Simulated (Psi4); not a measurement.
# HF/3-21G run of AlCl2F (SMILES [F][Al]([Cl])[Cl])

What is the vertical electron affinity of AlCl2F at HF/3-21G? 

Program for the calculation: Psi4 1.11.

**1. The system as given**

AlCl2F: 4 atoms, total charge 0, spin state singlet. SMILES: `[F][Al]([Cl])[Cl]`. The coordinates come from a PBE0-D4/def2-TZVP relaxation.

Bond lengths: F1–Al2 1.633 Å, Al2–Cl3 2.065 Å, Al2–Cl4 2.065 Å. Angles: F1–Al2–Cl3 119.2°, F1–Al2–Cl4 119.2°, Cl3–Al2–Cl4 121.5°.

**2. Energy and gradient at HF/3-21G**

alcl2f.in reads:

```
memory 2200 mb

molecule system {
  0 1
  F      0.087420     0.388220     1.682350
  Al     0.004800     0.021530     0.093600
  Cl     1.223040    -1.463690    -0.663450
  Cl    -1.315270     1.053930    -1.112510
  symmetry c1
  no_reorient
  no_com
}

set globals {
  basis         3-21G
  reference     rhf
  puream        true
  e_convergence 1e-09
  d_convergence 1e-08
  scf_type      pk
}

E, wfn = gradient('scf', return_wfn=True)
oeprop(wfn, 'MAYER_INDICES', 'WIBERG_LOWDIN_INDICES', 'DIPOLE', title='SCF')
print_variables()
```

The run is started by

```
psi4 -n 1 alcl2f.in alcl2f.out
```

alcl2f.out:

```text
[...]
  Running in c1 symmetry.
[...]
  Nuclear repulsion =  244.295361750994289
[...]
  Multiplicity = 1
[...]
  Nalpha       = 28
  Nbeta        = 28
[...]
    Number of basis functions: 48
[...]
   @RHF iter   1: -1254.23271785208340   -6.33898e-01   8.08780e-03 ADIIS/DIIS
[...]
   @RHF iter  10: -1254.30267626078739   -2.72848e-12   3.85171e-09 DIIS
[...]
    Orbital Energies [Eh]
    ---------------------
    Doubly Occupied:
       1A   -104.128632     2A   -104.128604     3A    -58.209791
       4A    -26.155288     5A    -10.524093     6A    -10.523996
       7A     -7.987148     8A     -7.987043     9A     -7.983554
      10A     -7.983398    11A     -7.983280    12A     -7.983215
      13A     -5.015796    14A     -3.321821    15A     -3.319903
      16A     -3.319536    17A     -1.565609    18A     -1.136789
      19A     -1.120468    20A     -0.693111    21A     -0.647925
      22A     -0.642808    23A     -0.593555    24A     -0.534486
      25A     -0.515387    26A     -0.510311    27A     -0.496513
      28A     -0.488188
[...]
  @RHF Final Energy: -1254.30267626078739
   => Energetics <=
    Nuclear Repulsion Energy =            244.2953617509942887
    One-Electron Energy =               -2226.1955800908131096
    Two-Electron Energy =                 727.5975420790314274
    Total Energy =                      -1254.3026762607873934
[...]
  -Total Gradient:
     Atom            X                  Y                   Z
    ------   -----------------  -----------------  -----------------
       1       -0.000268968950    -0.001201675091    -0.005219280233
       2       -0.001486110937    -0.006596913147    -0.028564361112
       3       -0.022095235247     0.026684954637     0.012828125078
       4        0.023850315184    -0.018886366409     0.020955516259
[...]
 Multipole Moments:
 ------------------------------------------------------------------------------------
     Multipole            Electronic (a.u.)      Nuclear  (a.u.)        Total (a.u.)
 ------------------------------------------------------------------------------------
 L = 1.  Multiply by 2.5417464519 to convert [e a0] to [Debye]
 Dipole X            :          1.3653446           -1.3582029            0.0071417
 Dipole Y            :          6.0646068           -6.0321003            0.0325066
 Dipole Z            :         26.2833183          -26.1412807            0.1420376
 Magnitude           :                                                    0.1458848
[...]
```

Run time: 2 s. Hardware: 1 thread of Intel Xeon Platinum 8488C (Sapphire Rapids), shared host; peak memory 0.19 GiB.

**3. The doublet anion: a single-point energy at UHF/3-21G**

alcl2f.in reads:

```
memory 2200 MB

molecule {
  -1 2
  F      0.16519986     0.73362948     3.17918075
  Al     0.00907069     0.04068580     0.17687837
  Cl     2.31121064    -2.76597323    -1.25373880
  Cl    -2.48550008     1.99163905    -2.10233921
  units au
  symmetry c1
  no_reorient
  no_com
}

set reference uhf
set puream true
set e_convergence 1e-09
set d_convergence 1e-08
set scf_type pk
set maxiter 100

E, wfn = energy("scf/3-21G", return_wfn=True)
oeprop(wfn, "LOWDIN_CHARGES", "QUADRUPOLE", "WIBERG_LOWDIN_INDICES", title="SCF")
print_variables()
```

The run is started by

```
psi4 -i alcl2f.in -o alcl2f.out -n 1
```

alcl2f.out:

```text
[...]
  Running in c1 symmetry.
[...]
  Nuclear repulsion =  244.295361815582481
[...]
  Multiplicity = 2
[...]
  Nalpha       = 29
  Nbeta        = 28
[...]
    Number of basis functions: 48
[...]
   @UHF iter   1: -1254.19006219365247   -5.91242e-01   8.72030e-03 ADIIS/DIIS
[...]
   @UHF iter  15: -1254.26436870144812   -1.59162e-12   5.59735e-09 DIIS
[...]
   @S^2 Observed:                7.551760602E-01
[...]
    Orbital Energies [Eh]
    ---------------------
    Alpha Occupied:
       1A   -103.900354     2A   -103.900326     3A    -57.938005
       4A    -25.926374     5A    -10.297747     6A    -10.297647
       7A     -7.761984     8A     -7.761883     9A     -7.756150
      10A     -7.756098    11A     -7.756090    12A     -7.755939
      13A     -4.748625    14A     -3.050616    15A     -3.048476
      16A     -3.046530    17A     -1.347020    18A     -0.921377
      19A     -0.907688    20A     -0.484320    21A     -0.425471
      22A     -0.419271    23A     -0.389661    24A     -0.334965
      25A     -0.301704    26A     -0.299890    27A     -0.282057
      28A     -0.278202    29A      0.026285
    Alpha Virtual:
[...]
  @UHF Final Energy: -1254.26436870144812
   => Energetics <=
    Nuclear Repulsion Energy =            244.2953618155824813
    One-Electron Energy =               -2239.1210510488294858
    Two-Electron Energy =                 740.5613205317988559
    Total Energy =                      -1254.2643687014481202
  UHF NO Occupations:
  HONO-2 :   27  A 1.9994135
  HONO-1 :   28  A 1.9985372
[...]
 Multipole Moments:
 ------------------------------------------------------------------------------------
     Multipole            Electronic (a.u.)      Nuclear  (a.u.)        Total (a.u.)
 ------------------------------------------------------------------------------------
 L = 1.  Multiply by 2.5417464519 to convert [e a0] to [Debye]
 Dipole X            :          1.3846977           -1.3582028            0.0264949
 Dipole Y            :          6.1738664           -6.0321003            0.1417661
 Dipole Z            :         26.7863921          -26.1412806            0.6451115
 Magnitude           :                                                    0.6610359
 L = 2.  Multiply by 1.3450342976 to convert [e a0^2] to [Debye ang]
 Quadrupole XX       :       -237.3065660          196.0765781          -41.2299879
 Quadrupole XY       :        198.2708684         -191.7348612            6.5360072
[...]
```

Run time: 1.9 s. Hardware: 1 thread of Intel Xeon Platinum 8488C (Sapphire Rapids), shared host; peak memory 0.19 GiB.

**4. What came out**

At HF/3-21G:

| quantity | value |
| --- | --- |
| singlet AlCl2F: total energy | -1254.30268 Eh |
| singlet AlCl2F: dipole moment | 0.37 D |
| singlet AlCl2F: HOMO energy | -13.28 eV |
| singlet AlCl2F: LUMO energy | 1.36 eV |
| singlet AlCl2F: HOMO–LUMO gap | 14.64 eV |
| singlet AlCl2F: largest force on an atom | 1.900 eV/Å |
| doublet anion: total energy | -1254.26437 Eh |
| doublet anion: HOMO energy (highest over α and β) | 0.72 eV |
| doublet anion: LUMO energy (lowest over α and β) | 6.16 eV |
| doublet anion: ⟨S²⟩ | 0.755 |
| vertical electron affinity (to the doublet anion) | -1.042 eV |

**Reading.** The anion lies 1.04 eV (101 kJ/mol) above the neutral: the electron isn't bound at this level, and such a value depends on the basis. Without diffuse functions anions come out too high. Hartree–Fock misses the correlation that binds many anions. The largest force (singlet AlCl2F) is 1.90 eV/Å: the shape isn't a stationary point for this species at this level. The HOMO (doublet anion) lies at positive energy, 0.72 eV: the electron is unbound at this level or held by a compact basis; values depend on the basis.
